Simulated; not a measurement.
**H2InOS: rigid scan of one bond length**

How does the energy of H2InOS change as one bond is stretched? Aim: a rigid scan of one bond length, for H2InOS, run from a script.

All numbers are computed with the Python package of the program. Level of theory: PBE/def2-SVP.

## (1) The structure

Bond lengths: O1–In2 1.995 Å, In2–S3 2.571 Å, O1–H4 0.953 Å, S3–H5 1.323 Å. Angles: O1–In2–S3 98.9°, In2–O1–H4 135.0°, In2–S3–H5 85.5°.

No structure file is read: the coordinates are typed or built in the script.

## (2) Script

scan.py

```python
import warnings

import dft as az
import matplotlib.pyplot as plt
import numpy as np

BASIS = 'def2-SVP'
FUNCTIONAL = 'pbe'

warnings.simplefilter('ignore', az.DeckWarning)

geometry_ang = [
    ('O', (0.13488, 1.25805, 0.35982)),
    ('In', (-0.55189, -0.42316, 1.1862)),
    ('S', (-0.14715, -2.02681, -0.78208)),
    ('H', (0.27949, 2.1489, 0.66507)),
    ('H', (0.28468, -0.95699, -1.42902)),
]
mol = az.Crystal.molecule()
for symbol, xyz in geometry_ang:
    mol = mol.atom(symbol, xyz)

symbols = [site.symbol for site in mol.cartesian_sites]
start = np.array([site.position_ang for site in mol.cartesian_sites])
axis = (start[2] - start[1]) / np.linalg.norm(start[2] - start[1])
moving = [2, 4]
lengths, energies = [2.262, 2.365, 2.468, 2.571, 2.674, 2.777, 2.879, 3.034], []
for length in lengths:
    xyz = start.copy()
    xyz[moving] += (length - np.linalg.norm(start[2] - start[1])) * axis
    point = az.Crystal.molecule()
    for symbol, xyz in zip(symbols, xyz):
        point = point.atom(symbol, xyz.tolist())
    calculation = point.calculation()
    calculation = calculation.basis(gaussian=BASIS)
    calculation = calculation.functional(FUNCTIONAL)
    calculation = calculation.spin('collinear', total=1)
    report = calculation.run(threads=1, pin='off').report
    energies.append(report['free_energy_ev'])
    print(f'r = {length:6.3f} A  E = {energies[-1]:.5f} eV  <S^2> = {abs(report["mean_field"]["state"]["spin_squared"]):.3f}')

fit = np.polynomial.Polynomial.fit(lengths, np.array(energies) - min(energies), 4).convert()
roots = [r.real for r in fit.deriv().roots() if abs(r.imag) < 1e-9 and fit.deriv(2)(r.real) > 0]
r_e = min(roots, key=lambda r: abs(r - lengths[int(np.argmin(energies))]))
print(f'minimum of the fit at {r_e:.4f} A, force constant {fit.deriv(2)(r_e):.2f} eV/A^2')
plt.figure(figsize=(4.5, 3))
plt.plot(lengths, np.array(energies) - min(energies), 'o-')
plt.xlabel('bond length (A)')
plt.ylabel('E - E(min) (eV)')
plt.tight_layout()
plt.savefig('scan.png', dpi=100)
```

## (3) The calls as engine input

The engine receives this input (first run):

```yaml
crystal:
  periodic: [false, false, false]
  atoms:
    - { symbol: O, position_ang: [0.13488, 1.25805, 0.35982] }
    - { symbol: In, position_ang: [-0.55189, -0.42316, 1.1862] }
    - { symbol: S, position_ang: [-0.19578339923022695, -1.8341160466582163, -0.5455722492541605] }
    - { symbol: H, position_ang: [0.27949, 2.1489, 0.66507] }
    - { symbol: H, position_ang: [0.23604660076977305, -0.7642960466582166, -1.1925122492541604] }
basis:
  gaussian:
    orbitals: def2-SVP
hamiltonian:
  xc: pbe
magnetization:
  spin_polarized: true
  initial_magnetization: 1.0
```

## (4) The run

The run is started by

```
> python scan.py
```

What it wrote:

```text
r =  2.262 A  E = -18077.17386 eV  <S^2> = 0.752
r =  2.365 A  E = -18077.39472 eV  <S^2> = 0.752
r =  2.468 A  E = -18077.47606 eV  <S^2> = 0.752
r =  2.571 A  E = -18077.46589 eV  <S^2> = 0.753
r =  2.674 A  E = -18077.39875 eV  <S^2> = 0.753
r =  2.777 A  E = -18077.29928 eV  <S^2> = 0.753
r =  2.879 A  E = -18077.18599 eV  <S^2> = 0.754
r =  3.034 A  E = -18077.01022 eV  <S^2> = 0.755
minimum of the fit at 2.5038 A, force constant 7.47 eV/A^2
```

Wall time 29 s (1 thread of Arm Neoverse V1, shared host); peak memory 0.25 GiB.

## (5) What changed from run to run

The engine's inputs for some of the other runs:

Run 4, against run 1:

```diff
@@ -6 +6 @@
-    - { symbol: S, position_ang: [-0.19578339923022695, -1.8341160466582163, -0.5455722492541605] }
+    - { symbol: S, position_ang: [-0.14713753732135873, -2.0268593792918987, -0.782140606910896] }
@@ -8 +8 @@
-    - { symbol: H, position_ang: [0.23604660076977305, -0.7642960466582166, -1.1925122492541604] }
+    - { symbol: H, position_ang: [0.2846924626786413, -0.9570393792918988, -1.4290806069108961] }
```

Run 6, against run 1:

```diff
@@ -6 +6 @@
-    - { symbol: S, position_ang: [-0.19578339923022695, -1.8341160466582163, -0.5455722492541605] }
+    - { symbol: S, position_ang: [-0.11470696271544659, -2.1553549343810197, -0.9398528453487196] }
@@ -8 +8 @@
-    - { symbol: H, position_ang: [0.23604660076977305, -0.7642960466582166, -1.1925122492541604] }
+    - { symbol: H, position_ang: [0.3171230372845534, -1.0855349343810201, -1.5867928453487197] }
```

Run 7, against run 1:

```diff
@@ -6 +6 @@
-    - { symbol: S, position_ang: [-0.19578339923022695, -1.8341160466582163, -0.5455722492541605] }
+    - { symbol: S, position_ang: [-0.09864910538630564, -2.2189789470950507, -1.0179433711771566] }
@@ -8 +8 @@
-    - { symbol: H, position_ang: [0.23604660076977305, -0.7642960466582166, -1.1925122492541604] }
+    - { symbol: H, position_ang: [0.3331808946136943, -1.149158947095051, -1.6648833711771565] }
```

## (6) The runs side by side

From the records of these 8 runs:

```
run  distance (Å)  energy from run 3 (eV)  <S²>  SCF cycles  CPU time (s)
  1          2.26                  0.3022  0.75          22           2.8
  2          2.37                  0.0813  0.75          23           2.8
  3          2.47                  0.0000  0.75          24           2.8
  4          2.57                  0.0102  0.75          24           2.8
  5          2.67                  0.0773  0.75          30           3.3
  6          2.78                  0.1768  0.75          39             4
  7          2.88                  0.2901  0.75          38             4
  8          3.03                  0.4658  0.75          49           4.9
```

## (7) Summary of results

| quantity | value |
| --- | --- |
| bond length at the fit's minimum | 2.5038 Å |
| runs compared | 8 |
| range of energy | 0.466 eV |
| lowest point, distance (Å) | 2.47 |

The lowest point, at 2.47, lies inside the range. The ends stand 0.302 and 0.466 eV above it. Reading the output:
- The rest of the molecule is held rigid at a force-field or estimated start geometry, and the basis set is modest; single-reference methods fail as a bond breaks.
- def2 sets replace the cores of elements past krypton by effective core potentials.
- The species is open-shell (spin multiplicity 2).
